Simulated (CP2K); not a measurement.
# IPEA1-xTB run of CH5BFP (SMILES FCBP)

What is the energy difference between two shapes of CH5BFP at IPEA1-xTB? 

The calculation is run with CP2K 2026.2.

1 further run of the same task is left out (set aside as unsound or not needed).

## Step 1: The molecule

The species is CH5BFP (9 atoms), meant as a singlet with charge 0. SMILES: `FCBP`. The coordinates come from a GFN2-xTB relaxation. This is one conformer, not always the lowest.

Bond lengths: F1–C2 1.389 Å, C2–B3 1.579 Å, B3–P4 1.848 Å, C2–H5 1.098 Å, C2–H6 1.097 Å, B3–H7 1.170 Å, P4–H8 1.376 Å, P4–H9 1.380 Å. Some angles: F1–C2–B3 113.6°, C2–B3–P4 120.0°, F1–C2–H5 105.7°, F1–C2–H6 105.8°, B3–C2–H5 111.7°, B3–C2–H6 112.6°, C2–B3–H7 117.8°, P4–B3–H7 121.5°, B3–P4–H8 102.3°, B3–P4–H9 102.0°.

## Step 2: Energy and gradient at IPEA1-xTB

gas.inp reads:

```
&GLOBAL
    PROJECT gas
    RUN_TYPE ENERGY_FORCE
    PRINT_LEVEL MEDIUM
&END
&FORCE_EVAL
    METHOD QS
    &DFT
        CHARGE 0
        MULTIPLICITY 1
        &QS
            METHOD XTB
            EPS_DEFAULT 1.0E-10
            &XTB
                GFN_TYPE TBLITE
                &TBLITE
                    METHOD IPEA1
                &END
                CHECK_ATOMIC_CHARGES F
            &END
        &END
        &POISSON
            PERIODIC NONE
            POISSON_SOLVER ANALYTIC
        &END
        &SCF
            SCF_GUESS ATOMIC
            EPS_SCF 1.0E-06
            MAX_SCF 150
            ADDED_MOS 8
            &DIAGONALIZATION
                ALGORITHM STANDARD
            &END
            &MIXING
                METHOD DIRECT_P_MIXING
                ALPHA 0.4
            &END
        &END
        &PRINT
            &MOMENTS
                PERIODIC F
                REFERENCE COM
                MAX_MOMENT 1
            &END
            &MO ON
                ENERGIES T
                OCCUPATION_NUMBERS T
                NDIGITS 6
                &EACH
                    QS_SCF 0
                &END
                ADD_LAST NUMERIC
            &END
            &HIRSHFELD OFF
            &END
        &END
    &END
    &SUBSYS
        &CELL
            ABC [angstrom] 13.4 13.9 13.4
            PERIODIC NONE
        &END
        &COORD
            F     -1.152580     0.865480    -1.151850
            C      0.160430     1.008180    -0.720530
            B      0.630290    -0.136730     0.260460
            P     -0.400540    -1.656960     0.467320
            H      0.771570     1.037370    -1.631980
            H      0.219580     2.004260    -0.265370
            H      1.706820    -0.061660     0.712240
            H     -1.676110    -1.142390     0.514810
            H     -0.259470    -1.917550     1.814890
        &END
        &TOPOLOGY
            &CENTER_COORDINATES
            &END
        &END
    &END
    &PRINT
        &FORCES ON
        &END
    &END
&END
```

Launch:

```console
$ OMP_NUM_THREADS=1 cp2k.psmp -i gas.inp -o gas.out
```

Output:

```text
CP2K| version string:                                       CP2K version 2026.2
[...]
 GLOBAL| Method name                                                        CP2K
[...]
 GLOBAL| Run type                                                   ENERGY_FORCE
[...]
                             - Atoms:                                          9
[...]
                             - Spherical basis functions:                     34
[...]
 Number of electrons:                                                         24
[...]
  *** SCF run converged in    11 steps ***
[...]
  Fermi energy:                                                -0.32514674350804
[...]
 TB_DIPOLE| Moment [Debye]          0.94569737       0.11586280       0.72511486
 TB_DIPOLE| Derivative [a.u.]       0.00000000       0.00000000       0.00000000
[...]
 ENERGY| Total FORCE_EVAL ( QS ) energy [hartree]            -14.739318856381553
 FORCES| Atomic forces [hartree/bohr]
 FORCES|   Atom     x               y               z               |f|
 FORCES|      1 -4.40830963E-03 -2.61433796E-03 -6.77586571E-04   5.16982401E-03
 FORCES|      2  2.72774751E-03 -4.18507713E-04  1.58463410E-04   2.76421161E-03
 FORCES|      3 -2.95882277E-03  1.96090420E-03 -4.56149294E-03   5.77987848E-03
 FORCES|      4 -1.46426812E-02  2.65594052E-03  1.43402553E-02   2.06665201E-02
 FORCES|      5  2.12516361E-04  3.31543984E-03 -1.05704490E-03   3.48635174E-03
 FORCES|      6  7.14171515E-04  1.77205925E-03 -1.40052238E-03   2.36890225E-03
 FORCES|      7  1.20464782E-02  1.22694843E-03  4.87660926E-03   1.30539020E-02
 FORCES|      8  7.24608168E-03 -5.52076281E-03 -2.22624675E-03   9.37767009E-03
 FORCES|      9 -9.37181717E-04 -2.37768376E-03 -9.45243447E-03   9.79184390E-03
 FORCES| Sum    -1.30754782E-16 -1.30537942E-16  8.67361738E-17
 FORCES| Total atomic force                                       2.04108136E-16
[...]
```

Wall time 0.99 s (1 thread of Intel Xeon 6975P-C (Granite Rapids), shared host); peak memory 0.19 GiB.

## Step 3: The distorted shape

molecule.inp reads:

```
&GLOBAL
 PROJECT_NAME molecule
 RUN_TYPE ENERGY_FORCE
 PRINT_LEVEL MEDIUM
&END GLOBAL

&FORCE_EVAL
 METHOD Quickstep
 &DFT
  CHARGE 0
  MULTIPLICITY 1
  &QS
   METHOD XTB
   EPS_DEFAULT 1.0E-10
   &XTB
    GFN_TYPE TBLITE
    &TBLITE
     METHOD IPEA1
    &END TBLITE
    CHECK_ATOMIC_CHARGES F
   &END XTB
  &END QS
  # no periodic images
  &POISSON
   PERIODIC NONE
   POISSON_SOLVER ANALYTIC
  &END POISSON
  # self-consistent field
  &SCF
   SCF_GUESS ATOMIC
   EPS_SCF 1.0E-06
   MAX_SCF 150
   ADDED_MOS 8
   &DIAGONALIZATION
    ALGORITHM STANDARD
   &END DIAGONALIZATION
   &MIXING
    METHOD DIRECT_P_MIXING
    ALPHA 0.4
   &END MIXING
  &END SCF
  &PRINT
   &MOMENTS
    PERIODIC F
    REFERENCE COM
    MAX_MOMENT 1
   &END MOMENTS
   &MO ON
    ENERGIES T
    OCCUPATION_NUMBERS T
    NDIGITS 6
    &EACH
     QS_SCF 0
    &END EACH
    ADD_LAST NUMERIC
   &END MO
   &HIRSHFELD OFF
   &END HIRSHFELD
  &END PRINT
 &END DFT
 # structure
 &SUBSYS
  # vacuum box
  &CELL
   ABC [angstrom] 13.4 13.9 13.4
   PERIODIC NONE
  &END CELL
  &COORD
   F     -1.102948     0.869314    -1.140594
   C      0.171026     0.999889    -0.752134
   B      0.666185    -0.146650     0.250419
   P     -0.416812    -1.703683     0.484337
   H      0.749047     1.034352    -1.624612
   H      0.176749     2.011363    -0.305173
   H      1.681741    -0.079935     0.732696
   H     -1.681010    -1.138515     0.531241
   H     -0.248294    -1.896020     1.824243
  &END COORD
  &TOPOLOGY
   &CENTER_COORDINATES
   &END CENTER_COORDINATES
  &END TOPOLOGY
 &END SUBSYS
 &PRINT
  &FORCES ON
  &END FORCES
 &END PRINT
&END FORCE_EVAL
```

Launch:

```console
$ OMP_NUM_THREADS=1 cp2k.psmp -i molecule.inp -o molecule.out
```

Output:

```text
CP2K| version string:                                       CP2K version 2026.2
[...]
 GLOBAL| Method name                                                        CP2K
[...]
 GLOBAL| Run type                                                   ENERGY_FORCE
[...]
                             - Atoms:                                          9
[...]
                             - Spherical basis functions:                     34
[...]
 Number of electrons:                                                         24
[...]
  *** SCF run converged in    13 steps ***
[...]
  Fermi energy:                                                -0.32564285716828
[...]
 TB_DIPOLE| Moment [Debye]          0.90829647       0.29103884       0.57810905
 TB_DIPOLE| Derivative [a.u.]       0.00000000       0.00000000       0.00000000
[...]
 ENERGY| Total FORCE_EVAL ( QS ) energy [hartree]            -14.729929075202426
 FORCES| Atomic forces [hartree/bohr]
 FORCES|   Atom     x               y               z               |f|
 FORCES|      1 -4.73184186E-02 -1.48880855E-02 -1.62754687E-02   5.22070753E-02
 FORCES|      2  7.96514824E-03  4.50885999E-03  5.79954786E-02   5.87132774E-02
 FORCES|      3 -5.31721400E-02 -1.17815147E-02 -2.05106619E-02   5.81959433E-02
 FORCES|      4 -2.91601102E-03  2.68993575E-02  1.32221845E-03   2.70892380E-02
 FORCES|      5  2.92452076E-02  5.07502029E-03 -3.98716670E-02   4.97070199E-02
 FORCES|      6  1.24751728E-02 -2.85596905E-03  1.73024228E-03   1.29143422E-02
 FORCES|      7  4.33840616E-02  3.70645470E-03  1.81244477E-02   4.71636535E-02
 FORCES|      8  1.14617640E-02 -7.14975159E-03 -1.78544525E-03   1.36264007E-02
 FORCES|      9 -1.12478459E-03 -3.51437166E-03 -7.29144098E-04   3.76132950E-03
 FORCES| Sum    -8.26162055E-17  1.28803218E-16 -1.58835618E-16
 FORCES| Total atomic force                                       2.20554891E-16
[...]
```

Wall time 0.97 s (1 thread of Intel Xeon 6975P-C (Granite Rapids), shared host); peak memory 0.19 GiB.

## Step 4: What came out

Level: IPEA1-xTB.

```
                                                  quantity         value
                                 first shape: total energy  -14.73932 Eh
    first shape: dipole moment (from atomic charges alone)        1.20 D
                                  first shape: HOMO energy     -12.03 eV
                                  first shape: LUMO energy      -7.95 eV
                                first shape: HOMO–LUMO gap       4.08 eV
                     first shape: largest force on an atom    1.063 eV/Å
                             distorted shape: total energy  -14.72993 Eh
distorted shape: dipole moment (from atomic charges alone)        1.12 D
                              distorted shape: HOMO energy     -11.94 eV
                              distorted shape: LUMO energy      -7.97 eV
                            distorted shape: HOMO–LUMO gap       3.97 eV
                 distorted shape: largest force on an atom    3.019 eV/Å
                    energy change with the atoms displaced      0.256 eV
```

**Reading.** With the atoms displaced the energy rises by 0.26 eV (5.9 kcal/mol). The first shape isn't relaxed at this level, so the change isn't measured from a minimum. The largest force (first shape) is 1.06 eV/Å: the shape isn't a stationary point for this species at this level. The dipole (first shape) comes from point charges on the atoms alone, without atomic dipoles, so it is partial. The dipole (distorted shape) comes from point charges on the atoms alone, without atomic dipoles, so it is partial.
